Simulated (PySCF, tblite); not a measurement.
# C6H11F3Ge: geometry, infrared bands and NMR shifts

Wanted: the infrared bands and NMR shifts of C6H11F3Ge (`FC(F)(F)[C@@H]1CC[CH2][GeH2][CH2]1`), by calculation.

The runs use tblite 0.8.0 and PySCF 2.14.0, with density-fitted response routines of our own; the level of theory stands in each step. All values are computed, except where a source is named. Atoms are numbered from 0 throughout.

### 1 The starting structure

21 atoms, charge 0, multiplicity 1; geometry from: force field or distance geometry start.

Bonds of the start (Å): F0–C1 1.38, C1–F2 1.34, C1–F3 1.41, C1–C4 1.54, C4–C5 1.46, C5–C6 1.47, C6–C7 1.53, C7–Ge8 1.95, Ge8–C9 1.92, C9–C4 1.49, C4–H10 1.11, C5–H11 1.13, C5–H12 1.12, C6–H13 1.12, C6–H14 1.10, C7–H15 1.10, C7–H16 1.09, Ge8–H17 1.56, Ge8–H18 1.55, C9–H19 1.11, C9–H20 1.13.

### 2 Geometry optimisation with GFN2-xTB

The job: settings as JSON, then the geometry in Å.

```
{"job": {"kind": "relax", "xc": "GFN2-xTB", "basis": "xTB"}, "charge": 0, "multiplicity": 1}
F      3.029600    -0.901600    -0.537000
C      2.187300     0.188800    -0.554300
F      1.762700     0.469100    -1.794100
F      2.897500     1.296900    -0.057600
C      1.063900    -0.060700     0.470000
C      0.263200    -1.245100     0.153600
C     -0.921700    -1.153500    -0.714800
C     -2.031400    -0.535100     0.145200
Ge    -1.473000     1.330600     0.154900
C      0.379800     1.248500     0.634800
H      1.603100    -0.262900     1.417600
H     -0.050900    -1.715900     1.136200
H      0.943600    -2.023500    -0.285100
H     -1.305600    -2.171400    -0.984200
H     -0.811000    -0.539400    -1.615700
H     -3.029400    -0.678300    -0.295200
H     -1.928100    -0.898200     1.172800
H     -1.672100     1.843500    -1.301600
H     -2.313700     2.208800     1.116700
H      0.471900     1.570000     1.696900
H      0.925500     2.046300     0.040400
```

Started as:

```console
OMP_NUM_THREADS=1 python probes_run.py task.json out
```

One launch serves the whole session: the jobs run in the order shown.

Log:

```text
step      E/eV     max force
  0    -940.31722    3.596
  1    -940.75754    1.241
  2    -940.87922    0.776
  3    -940.94808    0.666
  4    -940.98515    0.416
  5    -941.00883    0.310
  6    -941.03161    0.432
  7    -941.04935    0.373
  8    -941.05961    0.217
  9    -941.06558    0.208
 10    -941.07157    0.240
 11    -941.07971    0.339
 12    -941.08872    0.285
 13    -941.09592    0.159
 14    -941.10101    0.146
 15    -941.10541    0.186
 16    -941.10989    0.186
 17    -941.11405    0.128
 18    -941.11742    0.126
 19    -941.12069    0.142
 20    -941.12479    0.181
 21    -941.12969    0.215
 22    -941.13503    0.199
 23    -941.14135    0.188
 24    -941.15024    0.294
 25    -941.16360    0.397
 26    -941.18175    0.436
 27    -941.20054    0.315
 28    -941.21595    0.288
 29    -941.23108    0.337
 30    -941.25206    0.382
 31    -941.26498    0.462
 32    -941.29722    0.528
 33    -941.32131    0.324
 34    -941.36251    0.423
 35    -941.37675    0.384
 36    -941.39792    0.346
 37    -941.41591    0.230
 38    -941.42278    0.222
 39    -941.43115    0.202
 40    -941.43756    0.155
 41    -941.44260    0.182
 42    -941.44790    0.212
 43    -941.45389    0.242
 44    -941.45919    0.193
 45    -941.46296    0.147
 46    -941.46619    0.173
 47    -941.46973    0.192
 48    -941.47320    0.149
 49    -941.47586    0.101
 50    -941.47790    0.095
 51    -941.47960    0.103
 52    -941.48103    0.098
 53    -941.48205    0.060
 54    -941.48275    0.062
 55    -941.48333    0.054
 56    -941.48395    0.064
 57    -941.48459    0.057
 58    -941.48517    0.046
 59    -941.48565    0.046
 60    -941.48608    0.052
 61    -941.48645    0.053
 62    -941.48676    0.046
 63    -941.48702    0.045
 64    -941.48731    0.045
 65    -941.48769    0.056
 66    -941.48818    0.055
 67    -941.48871    0.048
 68    -941.48917    0.038
 69    -941.48959    0.044
 70    -941.49002    0.055
 71    -941.49051    0.058
 72    -941.49100    0.046
 73    -941.49139    0.038
 74    -941.49168    0.034
 75    -941.49191    0.031
 76    -941.49211    0.026
 77    -941.49225    0.026
 78    -941.49237    0.025
 79    -941.49245    0.024
 80    -941.49253    0.018
 81    -941.49258    0.017
 82    -941.49263    0.018
 83    -941.49268    0.019
 84    -941.49271    0.012
 85    -941.49275    0.013
 86    -941.49278    0.016
 87    -941.49283    0.021
 88    -941.49287    0.016
 89    -941.49290    0.012
 90    -941.49292    0.010
 91    -941.49295    0.017
 92    -941.49299    0.019
 93    -941.49302    0.013
 94    -941.49304    0.010
 95    -941.49306    0.013
 96    -941.49309    0.015
 97    -941.49311    0.012
 98    -941.49313    0.010
```

The steps of the relaxation: (not every step is listed)

| step | energy from step 0 (eV) | largest force (eV/Å) |
| --- | --- | --- |
| 0 | 0.0000 | 3.5962 |
| 1 | -0.4403 | 1.2408 |
| 2 | -0.5620 | 0.7762 |
| 3 | -0.6309 | 0.6657 |
| 4 | -0.6679 | 0.4164 |
| 5 | -0.6916 | 0.3101 |
| 6 | -0.7144 | 0.4323 |
| 7 | -0.7321 | 0.3732 |
| 8 | -0.7424 | 0.2171 |
| 16 | -0.7927 | 0.1857 |
| 24 | -0.8330 | 0.2944 |
| 32 | -0.9800 | 0.5284 |
| 40 | -1.1203 | 0.1546 |
| 48 | -1.1560 | 0.1491 |
| 56 | -1.1667 | 0.0643 |
| 64 | -1.1701 | 0.0447 |
| 72 | -1.1738 | 0.0457 |
| 80 | -1.1753 | 0.0181 |
| 88 | -1.1757 | 0.0162 |
| 93 | -1.1758 | 0.0127 |
| 94 | -1.1758 | 0.0100 |
| 95 | -1.1758 | 0.0132 |
| 96 | -1.1759 | 0.0154 |
| 97 | -1.1759 | 0.0121 |
| 98 | -1.1759 | 0.0101 |

Close pairs (by a distance rule), those that changed most:

| bond | before (Å) | after (Å) | change (Å) |
| --- | --- | --- | --- |
| C4–C5 | 1.464 | 1.536 | +0.071 |
| Ge8–C9 | 1.916 | 1.983 | +0.067 |
| C1–F3 | 1.407 | 1.344 | -0.063 |
| Ge8–H17 | 1.557 | 1.497 | -0.060 |
| C5–C6 | 1.472 | 1.529 | +0.057 |
| C9–H20 | 1.135 | 1.090 | -0.044 |
| C5–H11 | 1.134 | 1.093 | -0.041 |
| Ge8–H18 | 1.550 | 1.509 | -0.041 |

The end geometry stands in the next job.

### 3 Harmonic vibrations with GFN2-xTB

The job: settings as JSON, then the geometry in Å.

```
{"job": {"kind": "ir", "xc": "GFN2-xTB", "basis": "xTB"}, "charge": 0, "multiplicity": 1}
F      2.337763    -0.771634    -1.408936
C      1.781375     0.299674    -0.824114
F      0.889424     0.788287    -1.706887
F      2.751023     1.226261    -0.740290
C      1.181291    -0.002911     0.534915
C      0.368450    -1.305612     0.519779
C     -0.748778    -1.384908    -0.521080
C     -1.911043    -0.443165    -0.221103
Ge    -1.302102     1.425315     0.004367
C      0.393070     1.214775     1.011389
H      2.047544    -0.156444     1.194060
H     -0.063508    -1.430918     1.516090
H      1.060142    -2.134289     0.348582
H     -1.119025    -2.414262    -0.532731
H     -0.351220    -1.184352    -1.516092
H     -2.662132    -0.526545    -1.005760
H     -2.388568    -0.753357     0.711524
H     -1.178226     2.211628    -1.263108
H     -2.266199     2.187483     0.880732
H      0.146898     1.070432     2.064635
H      1.024900     2.101484     0.953557
```

Log:

```text
mode    cm-1     km/mol
  1      58.1      0.22
  2      84.7      1.47
  3     125.9      2.92
  4     197.5      1.88
  5     234.3      6.45
  6     246.0      4.46
  7     274.0      1.37
  8     321.8      1.75
  9     388.2      1.26
 10     408.4      4.86
 11     467.6     40.54
 12     473.3     10.72
 13     516.3     10.33
 14     527.9      4.71
 15     548.1     19.72
 16     570.4     10.58
 17     587.0      1.84
 18     642.6    111.43
 19     700.0    109.39
 20     753.1     76.36
 21     779.4     80.61
 22     810.2     13.78
 23     866.1     14.12
 24     879.7    181.14
 25     921.7     11.27
 26     983.0     21.78
 27     986.0     66.39
 28    1030.6    241.05
 29    1059.9    223.75
 30    1079.6     30.59
 31    1097.4      5.53
 32    1135.0     91.28
 33    1167.5      6.46
 34    1174.1     25.72
 35    1207.3     50.63
 36    1219.0     18.71
 37    1258.1      5.36
 38    1282.2      0.98
 39    1311.6      1.80
 40    1321.4     19.11
 41    1352.1      2.83
 42    1363.6      4.66
 43    1456.7      1.05
 44    1461.0      2.95
 45    1480.3      4.07
 46    1512.8      1.82
 47    1949.2    357.29
 48    2043.3    396.04
 49    2899.8     38.24
 50    2944.5     24.95
 51    2953.0     48.18
 52    2963.7      4.26
 53    2968.6     66.09
 54    2980.1     49.35
 55    2984.6     10.39
 56    2986.5     41.48
 57    3010.4     42.04
```

Which atoms move in the most intense modes:

| cm⁻¹ | km/mol | atoms |
| --- | --- | --- |
| 643 | 111.4 | H18 44 % |
| 700 | 109.4 | H18 27 %, C9 13 %, F0 11 %, F3 11 % |
| 880 | 181.1 | H17 45 %, H18 38 % |
| 1031 | 241.1 | C1 48 % |
| 1060 | 223.8 | C1 63 %, F0 11 % |
| 1135 | 91.3 | C1 39 %, H19 13 %, H20 11 % |
| 1949 | 357.3 | H18 89 %, H17 10 % |
| 2043 | 396.0 | H17 89 % |

### 4 Shielding tensors: PBE0/pcSseg-1

Settings changed since step 3:

```diff
@@ -1,2 +1,2 @@
-{"job": {"kind": "ir", "xc": "GFN2-xTB", "basis": "xTB"}, "charge": 0, "multiplicity": 1}
+{"job": {"kind": "nmr", "xc": "PBE0", "basis": "pcSseg-1"}, "charge": 0, "multiplicity": 1}
 F      2.337763    -0.771634    -1.408936
```

Level: GIAO PBE0/pcSseg-1 NMR shielding, non-relativistic, gas phase.

Log:

```text
coarse grid: 81592 points
cycle   1  E = -2610.5330993904  dE =  7.032e-01  |g| = 1.227e+00  |ddm| = 4.120e+00
cycle   2  E = -2610.3909947780  dE =  1.421e-01  |g| = 1.538e+00  |ddm| = 1.357e+00
cycle   3  E = -2610.7165748214  dE = -3.256e-01  |g| = 1.343e-01  |ddm| = 8.510e-01
cycle   4  E = -2610.7188580541  dE = -2.283e-03  |g| = 6.035e-02  |ddm| = 1.028e-01
cycle   5  E = -2610.7192970134  dE = -4.390e-04  |g| = 8.540e-03  |ddm| = 4.117e-02
cycle   6  E = -2610.7193129727  dE = -1.596e-05  |g| = 2.512e-03  |ddm| = 1.115e-02
cycle   7  E = -2610.7193143359  dE = -1.363e-06  |g| = 6.891e-04  |ddm| = 2.745e-03
final grid: 174192 points
cycle   8  E = -2610.7192945468  dE = -1.360e-07  |g| = 8.555e-04  |ddm| = 3.440e-03
cycle   9  E = -2610.7192944315  dE =  1.154e-07  |g| = 1.124e-03  |ddm| = 1.724e-03
cycle  10  E = -2610.7192947062  dE = -2.748e-07  |g| = 7.171e-05  |ddm| = 9.757e-04
cycle  11  E = -2610.7192947071  dE = -8.922e-10  |g| = 1.768e-05  |ddm| = 6.634e-05
converged SCF energy = -2610.7192947071

GIAO shielding tensors (ppm)
atom      isotropic    diamagn.    paramagn.     s11        s22        s33       span
  0 F      259.130     473.668    -214.538    164.390    272.553    340.448    176.058
  1 C       48.448     243.424    -194.976     41.779     44.000     59.566     17.786
  2 F      246.092     477.864    -231.773    170.508    261.272    306.495    135.986
  3 F      252.030     472.105    -220.075    157.546    248.002    350.541    192.995
  4 C      145.022     250.663    -105.642    134.911    140.934    159.220     24.309
  5 C      154.942     246.863     -91.921    148.564    156.414    159.847     11.283
  6 C      163.582     246.725     -83.143    158.516    165.666    166.565      8.048
  7 C      174.781     248.784     -74.003    162.817    174.000    187.527     24.711
  8 Ge    1501.792    2753.466   -1251.674   1424.366   1513.171   1567.839    143.473
  9 C      174.915     249.308     -74.393    163.539    173.154    188.052     24.513
 10 H       28.957      30.716      -1.760     25.663     26.243     34.965      9.302
 11 H       30.496      31.440      -0.944     27.016     28.298     36.175      9.159
 12 H       29.558      30.652      -1.094     24.631     27.795     36.247     11.615
 13 H       29.807      29.444       0.363     23.517     27.905     37.998     14.482
 14 H       29.692      31.174      -1.482     26.057     29.631     33.389      7.331
 15 H       30.461      29.214       1.247     25.005     27.496     38.882     13.877
 16 H       30.703      30.187       0.515     25.815     28.491     37.801     11.986
 17 H       27.614      29.005      -1.390     20.406     23.761     38.677     18.271
 18 H       27.990      28.802      -0.812     21.452     21.822     40.694     19.242
 19 H       30.630      30.831      -0.200     25.819     28.117     37.955     12.136
 20 H       30.294      30.116       0.178     24.839     28.337     37.707     12.868
```

Wall time 92 s (1 thread of Arm Neoverse V1, shared host); peak memory 1.2 GiB.

Shifts follow as δ = σ(reference) − σ, with reference shieldings (ppm) from runs at the same level and on the same kind of geometry: ¹H TMS 31.72, ¹³C TMS 186.9, ¹⁹F CFCl3 170.9, ⁷³Ge GeMe4 1331. The references are single molecules in the gas phase, so shifts against H2O, NH3, PH3, H3PO4 or CFCl3 are not on the usual liquid scales and can be off by tens of ppm. Atoms listed in one row are averaged.

| atoms | environment | σ (ppm) | δ (ppm) |
| --- | --- | --- | --- |
| C1 | CF3 carbon | 48.4 | 138.5 |
| C4 | sp3 CH in a ring | 145.0 | 41.9 |
| C5 | sp3 CH2 in a ring | 154.9 | 32.0 |
| C6 | sp3 CH2 in a ring | 163.6 | 23.3 |
| C7 | sp3 CH2 bonded to Ge | 174.8 | 12.1 |
| C9 | sp3 CH2 bonded to Ge | 174.9 | 12.0 |
| H17 | hydrogen on a germanium bonded to 2 C, in a 6-membered ring | 27.61 | 4.10 |
| H18 | hydrogen on a germanium bonded to 2 C, in a 6-membered ring | 27.99 | 3.73 |
| H10 | hydrogen on an sp3 CH in a ring | 28.96 | 2.76 |
| H12 | hydrogen on an sp3 CH2 in a ring | 29.56 | 2.16 |
| H14 | hydrogen on an sp3 CH2 in a ring | 29.69 | 2.02 |
| H13 | hydrogen on an sp3 CH2 in a ring | 29.81 | 1.91 |
| H20 | hydrogen on an sp3 CH2 bonded to Ge | 30.29 | 1.42 |
| H15 | hydrogen on an sp3 CH2 bonded to Ge | 30.46 | 1.26 |
| H11 | hydrogen on an sp3 CH2 in a ring | 30.50 | 1.22 |
| H19 | hydrogen on an sp3 CH2 bonded to Ge | 30.63 | 1.09 |
| H16 | hydrogen on an sp3 CH2 bonded to Ge | 30.70 | 1.01 |
| F0, F2, F3 | fluorine of a CF3 group | 252.4 | -81.5 |
| Ge8 | germanium bonded to 2 C, 2 H, in a 6-membered ring | 1502 | -171 |

Charges from the same density, by scheme (e):

| atoms | Mulliken | IAO | Hirshfeld | ESP fit |
| --- | --- | --- | --- | --- |
| F0, F2, F3 | -0.27 | -0.28 | -0.08 | -0.18 |
| C1 | 0.87 | 0.80 | 0.26 | 0.47 |
| C4 | -0.42 | -0.15 | -0.05 | 0.09 |
| C5 | -0.15 | -0.26 | -0.07 | -0.30 |
| C6 | -0.23 | -0.25 | -0.08 | 0.17 |
| C7 | -0.46 | -0.50 | -0.15 | -0.37 |
| Ge8 | 0.42 | 0.62 | 0.32 | 0.46 |
| C9 | -0.42 | -0.51 | -0.16 | -0.44 |

Mayer bond orders: F0–C1 0.99, C1–F2 0.95, C1–F3 0.99, C1–C4 0.97, C4–C5 1.01, C5–C6 1.04, C6–C7 1.02, C7–Ge8 0.95, Ge8–C9 0.92, C9–C4 1.01.

Ring of atoms C4, C5, C6, C7, Ge8, C9: NICS(0) -1.8, NICS(1) -1.8, NICS(1)zz 1.7 ppm (means of both faces).

The fields below are evaluated on a grid from the run's orbitals.

Frontier orbitals at PBE0/pcSseg-1, with the share of their density that lies nearest to each atom:

| orbital | energy (eV) | lies on |
| --- | --- | --- |
| HOMO | -7.95 | C7 22 %; Ge8 16 %; C9 15 % |
| LUMO | 0.99 | H10, H11, H19 about 13 % each; H13, H16 about 8 % each |

ELF in a plane through or near 7 of the atoms.

Ten even steps from '0' (0.00) to '9' (1.00):
```
0000000000000000000000000000
0000000000000000000000000000
0000000000000000012200000000
0000000000100000289996000000
0000000039984001499999500000
0000000069998433499999500000
0000000039998674249986100000
0000000002642384223210000000
0000000002698664333210000000
0000000046216400146888300000
0000000167216610048999600000
0000000023489465335998400000
0000000000265167531122000000
0000000001999843475000000000
0000000004999811699400000000
0000000002999301599400000000
0000000000011000021000000000
0000000000000000000000000000
0000000000000000000000000000
0000000000000000000000000000
```
The map spans 11.0 Å across and 10.3 Å up, centred on the molecule. Atoms in the plane (x, y in Å): C4 (-1.2, 0.0), C5 (-0.2, -1.2), C9 (-0.5, 1.3), H12 (-0.8, -2.1), H16 (2.5, -0.3), H18 (2.0, 2.6), H20 (-1.2, 2.1).

log10 of the density (e/Å³) in the same plane.

Ten even steps from ' ' (-4.0) to '@' (0.8):
```
                                                        
                              ......::......            
                    ........::::::------::::..          
                ::::----------====++++++====::..        
            ..::--++++++++++==++++**####**++--::..      
          ..::--++**######********##%%##**++==::..      
          ::----++##%%%%%%%%############**++==::..      
        ::--====++**##%%@@@@%%########**++==--::..      
      ..--==++++++**##%%%%%%########****++++==::..      
      ..--==++++##%%@@@@%%##******########**++--::..    
        ::--++++##%%@@@@%%##******##%%%%%%##++==::..    
        ..--==++**####%%%%%%%%############**++--::..    
          ::--====++**%%%%@@%%%%####****++++==--..      
          ..::--==++**%%%%%%########**++==--::..        
            ..::--++**######**********++--::..          
              ..::--++++++++==++++++++==::..            
                ..::::----------------::..              
                      ................                  
                                                        
                                                        
```
The map spans 11.0 Å across and 10.3 Å up, centred on the molecule. Atoms in the plane (x, y in Å): C4 (-1.2, 0.0), C5 (-0.2, -1.2), C9 (-0.5, 1.3), H12 (-0.8, -2.1), H16 (2.5, -0.3), H18 (2.0, 2.6), H20 (-1.2, 2.1).

On the surface of density 0.002 e/bohr³ the electrostatic potential runs from -0.64 V near F3 to 0.91 V near H10.

### 5 Summary of results

```
                                                                 quantity                                                                 value
                                strongest single infrared mode (GFN2-xTB)                                                 2043 cm⁻¹, 396 km/mol
                                             zero-point energy (GFN2-xTB)                                                         98.6 kcal/mol
                                   ¹³C shifts against TMS (PBE0/pcSseg-1)                               138.5, 41.9, 32.0, 23.3, 12.1, 12.0 ppm
                                    ¹H shifts against TMS (PBE0/pcSseg-1)  4.10, 3.73, 2.76, 2.16, 2.02, 1.91, 1.42, 1.26, 1.22, 1.09, 1.01 ppm
¹⁹F shifts against CFCl3 (PBE0/pcSseg-1, means over atoms taken as alike)                                                             -81.5 ppm
                                ⁷³Ge shifts against GeMe4 (PBE0/pcSseg-1)                                                              -171 ppm
                                    surface potential, least and greatest                                                    -0.64 V and 0.91 V
```

What this shows: The optimisation took 98 steps and gained 1.176 eV; among the close pairs (by a distance rule), C4–C5 changed most, from 1.464 to 1.536 Å. No mode is imaginary among the 57: a minimum at this level. The strongest single mode, at 2043 cm⁻¹, moves mainly H17. Unscaled tight-binding wavenumbers are off by several per cent, some by more. Its intensities can rank the bands wrongly. At PBE0/pcSseg-1: Spin-orbit coupling is left out, which matters for shieldings and couplings at and beside the heavy atoms.
